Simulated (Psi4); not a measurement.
**CH2AlNS (AlH2(NCS)): revPBE/6-311+G(d,p)**

What is the vertical electron affinity of CH2AlNS (AlH2(NCS)) at revPBE/6-311+G**? Input form: a Python script.

The calculation is run with Psi4 1.11.

**1. Starting point**

CH2AlNS has 6 atoms, charge 0, and is taken as a singlet. SMILES: `[H][Al]([H])[N]=C=S`. Geometry: a GFN2-xTB relaxation, a rough one for these elements and not checked as a minimum.

Bond lengths: Al1–N4 1.790 Å, N4–C5 1.205 Å, C5–S6 1.548 Å, Al1–H2 1.535 Å, Al1–H3 1.534 Å. Angles: Al1–N4–C5 178.6°, N4–C5–S6 180.0°, H2–Al1–N4 119.5°, H3–Al1–N4 119.6°, H2–Al1–H3 120.9°.

**2. Energy and gradient at revPBE/6-311+G(d,p)**

ch2alns.xyz

```xyz
6
CH2AlNS
Al     0.651170     1.127960    -0.004460
H      2.184710     1.108260     0.048360
H     -0.120470     2.453950    -0.032570
N     -0.249290    -0.418940    -0.021470
C     -0.848420    -1.463820    -0.005350
S     -1.617690    -2.807410     0.015490
```

calc.py

```python
import psi4

psi4.set_memory(1600000000)
psi4.set_num_threads(1)
psi4.core.set_output_file('output.dat', False)

with open('ch2alns.xyz') as f:
    atoms = ''.join(f.readlines()[2:])
m = psi4.geometry('0 1\n' + atoms + 'symmetry c1\nno_reorient\nno_com')

psi4.set_options({
    'basis': '6-311+G**',
    'puream': True,
    'e_convergence': 1e-09,
    'd_convergence': 1e-08,
    'scf_type': 'pk',
    'dft_radial_points': 99,
    'dft_spherical_points': 590,
})

e, wfn = psi4.gradient('revpbe', return_wfn=True)
print('gradient / Eh bohr^-1')
print(e.np.round(6))
print(f'energy = {wfn.energy():.10f} Eh')
for k, v in sorted(psi4.core.scalar_variables().items()):
    print(f'{k:45s} {v:18.10f}')
```

Command:

```
$ python calc.py
```

output.dat:

```text
gradient() will perform analytic gradient computation.

   => Loading Basis Set <=

    Name: 6-311+G**
    Role: ORBITAL
    Keyword: BASIS

         ---------------------------------------------------------
                                   SCF
                              RKS Reference
                        1 Threads,   1525 MiB Core
         ---------------------------------------------------------

  ==> Geometry <==

    Molecular point group: c1
    Full point group: C1

    Geometry (in Angstrom), charge = 0, multiplicity = 1:

       Center              X                  Y                   Z               Mass
    ------------   -----------------  -----------------  -----------------  -----------------
         AL           0.651170000000     1.127960000000    -0.004460000000    26.981538530000
         H            2.184710000000     1.108260000000     0.048360000000     1.007825032230
         H           -0.120470000000     2.453950000000    -0.032570000000     1.007825032230
         N           -0.249290000000    -0.418940000000    -0.021470000000    14.003074004430
         C           -0.848420000000    -1.463820000000    -0.005350000000    12.000000000000
         S           -1.617690000000    -2.807410000000     0.015490000000    31.972071174400

  Running in c1 symmetry.

  Rotational constants: A =      4.67700  B =      0.03942  C =      0.03909 [cm^-1]
  Rotational constants: A = 140212.99594  B =   1181.72597  C =   1171.90315 [MHz]
  Nuclear repulsion =  154.142021415285029

  Charge       = 0
  Multiplicity = 1
  Electrons    = 44
  Nalpha       = 22
  Nbeta        = 22

  ==> Algorithm <==

  SCF Algorithm Type is PK.
  DIIS enabled.
  MOM disabled.
  Fractional occupation disabled.
  Guess Type is SAD.
  Energy threshold   = 1.00e-09
  Density threshold  = 1.00e-08
  Integral threshold = 1.00e-12

  ==> Primary Basis <==

  Basis Set: 6-311+G**
    Blend: 6-311+G**
    Number of shells: 56
    Number of basis functions: 116
    Number of Cartesian functions: 120
    Spherical Harmonics?: true
    Max angular momentum: 2

  ==> DFT Potential <==

   => LibXC <=

    Version 7.1.2

   => Composite Functional: REVPBE <=

    revPBE GGA Exchange-Correlation Functional

    Deriv               =              1
    GGA                 =           TRUE
    Meta                =          FALSE

    Exchange Hybrid     =          FALSE
    MP2 Hybrid          =          FALSE

   => Exchange Functionals <=

    1.0000   XC_GGA_X_PBE_R

   => Correlation Functionals <=

    1.0000     XC_GGA_C_PBE

   => LibXC Density Thresholds  <==

    XC_GGA_C_PBE:  1.00E-12
    XC_GGA_X_PBE_R:  1.00E-15

   => Molecular Quadrature <=

    Radial Scheme          =       TREUTLER
    Pruning Scheme         =           NONE
    Nuclear Scheme         =       TREUTLER

    Blocking Scheme        =         OCTREE
    BS radius alpha        =              1
    Pruning alpha          =              1
    Radial Points          =             99
    Spherical Points       =            590
    Total Points           =         337644
    Total Blocks           =           2514
    Max Points             =            256
    Max Functions          =            105
    Weights Tolerance      =       1.00E-15

  ==> Integral Setup <==

  Using in-core PK algorithm.
   Calculation information:
      Number of atoms:                   6
      Number of AO shells:              56
      Number of primitives:            100
      Number of atomic orbitals:       120
      Number of basis functions:       116

      Integral cutoff                 1.00e-12
      Number of threads:                 1

  Performing in-core PK
  Using 46056582 doubles for integral storage.
  We computed 1021970 shell quartets total.
  Whereas there are 1274406 unique shell quartets.

  ==> DiskJK: Disk-Based J/K Matrices <==

    J tasked:                  Yes
    K tasked:                   No
    wK tasked:                  No
    Memory [MiB]:             1029
    Schwarz Cutoff:          1E-12

  Cached 12.5% of DFT collocation blocks in 0.096 [GiB].

  Minimum eigenvalue in the overlap matrix is 5.5361701845E-05.
  Reciprocal condition number of the overlap matrix is 7.4089345089E-06.
    Using symmetric orthogonalization.

  ==> Pre-Iterations <==

  SCF Guess: Superposition of Atomic Densities via on-the-fly atomic UHF (no occupation information).

   -------------------------
    Irrep   Nso     Nmo
   -------------------------
     A        116     116
   -------------------------
    Total     116     116
   -------------------------

  ==> Iterations <==

                        Total Energy        Delta E     RMS |[F,P]|

   @RKS iter SAD:  -734.08879442840293   -7.34089e+02   0.00000e+00
   @RKS iter   1:  -733.84454095013757    2.44253e-01   1.10021e-02 DIIS/ADIIS
   @RKS iter   2:  -726.94701141133851    6.89753e+00   2.34931e-02 DIIS/ADIIS
   @RKS iter   3:  -734.54187336185612   -7.59486e+00   2.80259e-03 DIIS/ADIIS
   @RKS iter   4:  -734.49640479946834    4.54686e-02   3.87044e-03 DIIS/ADIIS
   @RKS iter   5:  -734.59375173780222   -9.73469e-02   7.26068e-04 DIIS/ADIIS
   @RKS iter   6:  -734.59716596872977   -3.41423e-03   1.79256e-04 DIIS/ADIIS
   @RKS iter   7:  -734.59740563619118   -2.39667e-04   8.50225e-05 DIIS
   @RKS iter   8:  -734.59746284642290   -5.72102e-05   1.09661e-05 DIIS
   @RKS iter   9:  -734.59746388025303   -1.03383e-06   1.47180e-06 DIIS
   @RKS iter  10:  -734.59746389240661   -1.21536e-08   2.61093e-07 DIIS
   @RKS iter  11:  -734.59746389280838   -4.01769e-10   5.39898e-08 DIIS
   @RKS iter  12:  -734.59746389283680   -2.84217e-11   1.20657e-08 DIIS
   @RKS iter  13:  -734.59746389283680    0.00000e+00   2.49462e-09 DIIS
  Energy and wave function converged.

  ==> Post-Iterations <==

   Electrons on quadrature grid:
      Ntotal   =   44.0000003619 ; deviation = 3.619e-07

    Orbital Energies [Eh]
    ---------------------

    Doubly Occupied:

       1A    -88.057446     2A    -55.401669     3A    -14.008915
       4A     -9.990171     5A     -7.682688     6A     -5.699128
       7A     -5.692496     8A     -5.691722     9A     -3.955616
      10A     -2.559031    11A     -2.550778    12A     -2.548109
      13A     -0.856747    14A     -0.720453    15A     -0.500769
      16A     -0.402206    17A     -0.365976    18A     -0.364873
      19A     -0.348988    20A     -0.285966    21A     -0.240150
      22A     -0.232043

    Virtual:

      23A     -0.097957    24A     -0.042973    25A     -0.025062
      26A     -0.022421    27A      0.001597    28A      0.014900
      29A      0.018898    30A      0.019615    31A      0.034068
      32A      0.038764    33A      0.057506    34A      0.063243
      35A      0.079462    36A      0.082444    37A      0.089778
      38A      0.099052    39A      0.130956    40A      0.151669
      41A      0.173413    42A      0.174250    43A      0.193430
      44A      0.203534    45A      0.210881    46A      0.249396
      47A      0.277769    48A      0.286029    49A      0.315843
      50A      0.319609    51A      0.326014    52A      0.357127
      53A      0.386413    54A      0.399792    55A      0.416676
      56A      0.498371    57A      0.515131    58A      0.536560
      59A      0.553729    60A      0.615913    61A      0.678691
      62A      0.682924    63A      0.701722    64A      0.701738
      65A      0.710902    66A      0.731365    67A      0.739572
      68A      0.752040    69A      0.790235    70A      0.794354
      71A      0.879236    72A      0.901271    73A      0.920521
      74A      0.953291    75A      1.145593    76A      1.190303
      77A      1.190838    78A      1.237953    79A      1.346583
      80A      1.367794    81A      1.412991    82A      1.464755
      83A      1.495856    84A      1.507949    85A      1.547102
      86A      1.632697    87A      1.636277    88A      1.826663
      89A      1.933219    90A      1.939010    91A      1.956447
      92A      2.025166    93A      2.433086    94A      2.451137
      95A      2.476246    96A      2.541074    97A      2.576638
      98A      2.768082    99A      2.813927   100A      3.066415
     101A      3.305676   102A      3.847184   103A      3.863067
     104A      4.348092   105A      4.482107   106A      7.801645
     107A      7.848005   108A      8.076595   109A      8.222938
     110A     17.068081   111A     17.070602   112A     17.401143
     113A     23.695256   114A     35.377877   115A    119.792684
     116A    188.355718

    Final Occupation by Irrep:
              A
    DOCC [    22 ]
    NA   [    22 ]
    NB   [    22 ]

  @RKS Final Energy:  -734.59746389283680

   => Energetics <=

    Nuclear Repulsion Energy =            154.1420214152850292
    One-Electron Energy =               -1320.2021720830061895
    Two-Electron Energy =                 488.7694526226831613
    DFT Exchange-Correlation Energy =     -57.3067658477986797
    Empirical Dispersion Energy =           0.0000000000000000
    VV10 Nonlocal Energy =                  0.0000000000000000
    Total Energy =                       -734.5974638928367995

Computation Completed

Properties will be evaluated at   0.000000,   0.000000,   0.000000 [a0]

Properties computed using the SCF density matrix

 Multipole Moments:

 ------------------------------------------------------------------------------------
     Multipole            Electronic (a.u.)      Nuclear  (a.u.)        Total (a.u.)
 ------------------------------------------------------------------------------------

 L = 1.  Multiply by 2.5417464519 to convert [e a0] to [Debye]
 Dipole X            :         42.2779149          -41.9313976            0.3465173
 Dipole Y            :         73.1811121          -72.5813002            0.5998119
 Dipole Z            :         -0.0487262            0.0439550           -0.0047711
 Magnitude           :                                                    0.6927274

 ------------------------------------------------------------------------------------

	total time  =         23 seconds =       0.38 minutes

         ------------------------------------------------------------
                                   SCF GRAD
         ------------------------------------------------------------

  ==> Geometry <==

    Molecular point group: c1
    Full point group: C1

    Geometry (in Angstrom), charge = 0, multiplicity = 1:

       Center              X                  Y                   Z               Mass
    ------------   -----------------  -----------------  -----------------  -----------------
         AL           0.651170000000     1.127960000000    -0.004460000000    26.981538530000
         H            2.184710000000     1.108260000000     0.048360000000     1.007825032230
         H           -0.120470000000     2.453950000000    -0.032570000000     1.007825032230
         N           -0.249290000000    -0.418940000000    -0.021470000000    14.003074004430
         C           -0.848420000000    -1.463820000000    -0.005350000000    12.000000000000
         S           -1.617690000000    -2.807410000000     0.015490000000    31.972071174400

  Nuclear repulsion =  154.142021415285029

  ==> Basis Set <==

  Basis Set: 6-311+G**
    Blend: 6-311+G**
    Number of shells: 56
    Number of basis functions: 116
    Number of Cartesian functions: 120
    Spherical Harmonics?: true
    Max angular momentum: 2

  ==> DirectJKGrad: Integral-Direct SCF Gradients <==

    Gradient:                    1
    J tasked:                  Yes
    K tasked:                   No
    wK tasked:                  No
    Integrals threads:           1
    Schwarz Cutoff:          1E-12

  ==> DFT Potential <==

   => LibXC <=

    Version 7.1.2

   => Composite Functional: REVPBE <=

    revPBE GGA Exchange-Correlation Functional

    Deriv               =              1
    GGA                 =           TRUE
    Meta                =          FALSE

    Exchange Hybrid     =          FALSE
    MP2 Hybrid          =          FALSE

   => Exchange Functionals <=

    1.0000   XC_GGA_X_PBE_R

   => Correlation Functionals <=

    1.0000     XC_GGA_C_PBE

   => LibXC Density Thresholds  <==

    XC_GGA_C_PBE:  1.00E-12
    XC_GGA_X_PBE_R:  1.00E-15

   => Molecular Quadrature <=

    Radial Scheme          =       TREUTLER
    Pruning Scheme         =           NONE
    Nuclear Scheme         =       TREUTLER

    Blocking Scheme        =         OCTREE
    BS radius alpha        =              1
    Pruning alpha          =              1
    Radial Points          =             99
    Spherical Points       =            590
    Total Points           =         337644
    Total Blocks           =           2514
    Max Points             =            256
    Max Functions          =            105
    Weights Tolerance      =       1.00E-15

  -Total Gradient:
     Atom            X                  Y                   Z
    ------   -----------------  -----------------  -----------------
       1        0.001382909916     0.002452634139    -0.000135825997
       2       -0.016142928781     0.003188786364    -0.000423591976
       3        0.010766342582    -0.012480940948     0.000521301404
       4       -0.003182710971    -0.005735104092     0.000102594440
       5       -0.012558340179    -0.021777932609     0.000393029865
       6        0.019734777963     0.034353016906    -0.000458013061

	total time  =          7 seconds =       0.12 minutes
```

On the terminal:

```text
gradient / Eh bohr^-1
[[ 0.001383  0.002453 -0.000136]
 [-0.016143  0.003189 -0.000424]
 [ 0.010766 -0.012481  0.000521]
 [-0.003183 -0.005735  0.000103]
 [-0.012558 -0.021778  0.000393]
 [ 0.019735  0.034353 -0.000458]]
energy = -734.5974638928 Eh
CURRENT ENERGY                                   -734.5974638928
CURRENT REFERENCE ENERGY                         -734.5974638928
DD SOLVATION ENERGY                                 0.0000000000
DFT FUNCTIONAL TOTAL ENERGY                      -734.5974638928
DFT TOTAL ENERGY                                 -734.5974638928
DFT VV10 ENERGY                                     0.0000000000
DFT XC ENERGY                                     -57.3067658478
GRID ELECTRONS ALPHA                               22.0000001809
GRID ELECTRONS BETA                                22.0000001809
GRID ELECTRONS TOTAL                               44.0000003619
NUCLEAR REPULSION ENERGY                          154.1420214153
ONE-ELECTRON ENERGY                             -1320.2021720830
PCM POLARIZATION ENERGY                             0.0000000000
PE ENERGY                                           0.0000000000
SCF ITERATION ENERGY                             -734.5974638928
SCF ITERATIONS                                     13.0000000000
SCF TOTAL ENERGY                                 -734.5974638928
TWO-ELECTRON ENERGY                               488.7694526227
XC GRID RADIAL POINTS                              99.0000000000
XC GRID SPHERICAL POINTS                          590.0000000000
XC GRID TOTAL POINTS                           337644.0000000000
```

It took 32 s on 1 thread of Intel Xeon Platinum 8488C (Sapphire Rapids), shared host; peak memory 0.67 GiB.

(Part 1 of 2 ends here.)
